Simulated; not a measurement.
# Ho(OMe)3 (C₃H₉HoO₃): rung by rung

The task here is to estimate one member of a computed series from the others.

Program: an electronic-structure code, Gaussian basis. Level of theory: as each input shows. These are calculated values, not measurements.

The runs, in order: PBE-D4/def2-TZVP, r2SCAN-D4/def2-TZVP, PBE-D4/def2-SVP, PBE0-D4/def2-SVP, MP2/def2-TZVP.

3 further runs of the same task are left out: 2 that didn't finish, 1 set aside as unsound or not needed. Runs told in other sessions of the task aren't counted.

### The geometry

The quintet was relaxed beforehand with r2SCAN-D4/def2-SVP.

16 atoms, charge 0, spin multiplicity 5.

Atoms are counted from 1 here; the program's logs count them from 0.

Bond lengths: Ho1–O2 2.010 Å, Ho1–O7 2.011 Å, Ho1–O12 2.011 Å, O2–C3 1.385 Å, C3–H4 1.109 Å, C3–H5 1.109 Å, C3–H6 1.109 Å, O7–C8 1.384 Å, C8–H9 1.109 Å, C8–H10 1.109 Å, C8–H11 1.109 Å, O12–C13 1.384 Å, C13–H14 1.109 Å, C13–H15 1.110 Å, C13–H16 1.109 Å. Angles: O2–Ho1–O7 115.8°, O2–Ho1–O12 115.9°, O7–Ho1–O12 116.1°, Ho1–O2–C3 173.7°, O2–C3–H4 112.0°, O2–C3–H5 112.0°, O2–C3–H6 111.9°, H4–C3–H5 107.0°, H4–C3–H6 106.8°, H5–C3–H6 106.8°, Ho1–O7–C8 173.3°, O7–C8–H9 111.7°, O7–C8–H10 112.0°, O7–C8–H11 112.1°, H9–C8–H10 106.8°, H9–C8–H11 106.8°, H10–C8–H11 107.0°, Ho1–O12–C13 173.7° and more.

Ho takes a core potential in the def2 sets. No spin-orbit coupling is included.

PBE0-D4/def2-TZVP was run before; its log isn't repeated, and its numbers join the tables.

Set-up of the first run:

start.molden holds the orbitals of an earlier run on this state, given as this run's starting guess.

in.yaml

```yaml
crystal:
  periodic: [false, false, false]
  atoms:
    - {symbol: Ho, position_ang: [0.240628, -0.404510, -0.626778]}
    - {symbol: O, position_ang: [1.979964, 0.091248, 0.250990]}
    - {symbol: C, position_ang: [3.095883, 0.514229, 0.952942]}
    - {symbol: H, position_ang: [3.755853, 1.157239, 0.335082]}
    - {symbol: H, position_ang: [3.711801, -0.338211, 1.305891]}
    - {symbol: H, position_ang: [2.820663, 1.104935, 1.850159]}
    - {symbol: O, position_ang: [-0.772229, 1.109397, -1.479768]}
    - {symbol: C, position_ang: [-1.503878, 2.199885, -1.917565]}
    - {symbol: H, position_ang: [-1.495507, 2.282865, -3.023915]}
    - {symbol: H, position_ang: [-1.103939, 3.155616, -1.521388]}
    - {symbol: H, position_ang: [-2.567675, 2.139568, -1.608288]}
    - {symbol: O, position_ang: [-0.868954, -1.777464, 0.336981]}
    - {symbol: C, position_ang: [-1.647220, -2.619778, 1.112081]}
    - {symbol: H, position_ang: [-1.043857, -3.411632, 1.601671]}
    - {symbol: H, position_ang: [-2.427766, -3.132015, 0.512145]}
    - {symbol: H, position_ang: [-2.173768, -2.071372, 1.919752]}
basis:
  gaussian: {orbitals: def2-TZVP, initial_orbitals: start.molden}
magnetization: {spin_polarized: true, initial_magnetization: 4}
hamiltonian: {xc: pbe, dispersion: d4}
scf: {omitted_lower_state_checks: [starts]}
output: {orbitals: {seedname: orbitals}}
```

Started as:

```console
> dft run in.yaml --threads 4 --pin off --events-out ev --progress --plain --max-ram 6963MiB
```

Steps of the session up to this table: PBE-D4/def2-TZVP; r2SCAN-D4/def2-TZVP; PBE-D4/def2-SVP; PBE0-D4/def2-SVP; MP2/def2-TZVP.

One table of the session follows, with a row left open; its other results are not shown here.

| level | HOMO (eV) | LUMO (eV) | gap (eV) |
| --- | --- | --- | --- |
| PBE-D4/def2-SVP | -5.06 | -3.41 | 1.65 |
| PBE-D4/def2-TZVP | -5.31 | -3.68 | 1.63 |
| r2SCAN-D4/def2-TZVP | ? | ? | ? |
| PBE0-D4/def2-SVP | -6.77 | -1.36 | 5.41 |
| PBE0-D4/def2-TZVP | -6.98 | -1.49 | 5.49 |

**Question.** Estimate the row for r2SCAN-D4/def2-TZVP.

As computed: HOMO (eV): -5.77; LUMO (eV): -2.21; gap (eV): 3.56. In the column «HOMO (eV)» it lies between PBE0-D4/def2-SVP (-6.77) and PBE-D4/def2-TZVP (-5.31).

Wall times with 16 atoms in the input: PBE-D4/def2-SVP single point, 41 s; PBE-D4/def2-TZVP single point, 68 s; PBE0-D4/def2-SVP single point, 3.3 min; r2SCAN-D4/def2-TZVP single point, 3.7 min; MP2/def2-TZVP single point, 3.9 min; PBE0-D4/def2-TZVP single point, 7 min. They ran on 4 threads of Intel Xeon at 2.5 GHz. This isn't a like-for-like benchmark. The hosts were shared, and the program was a development build.
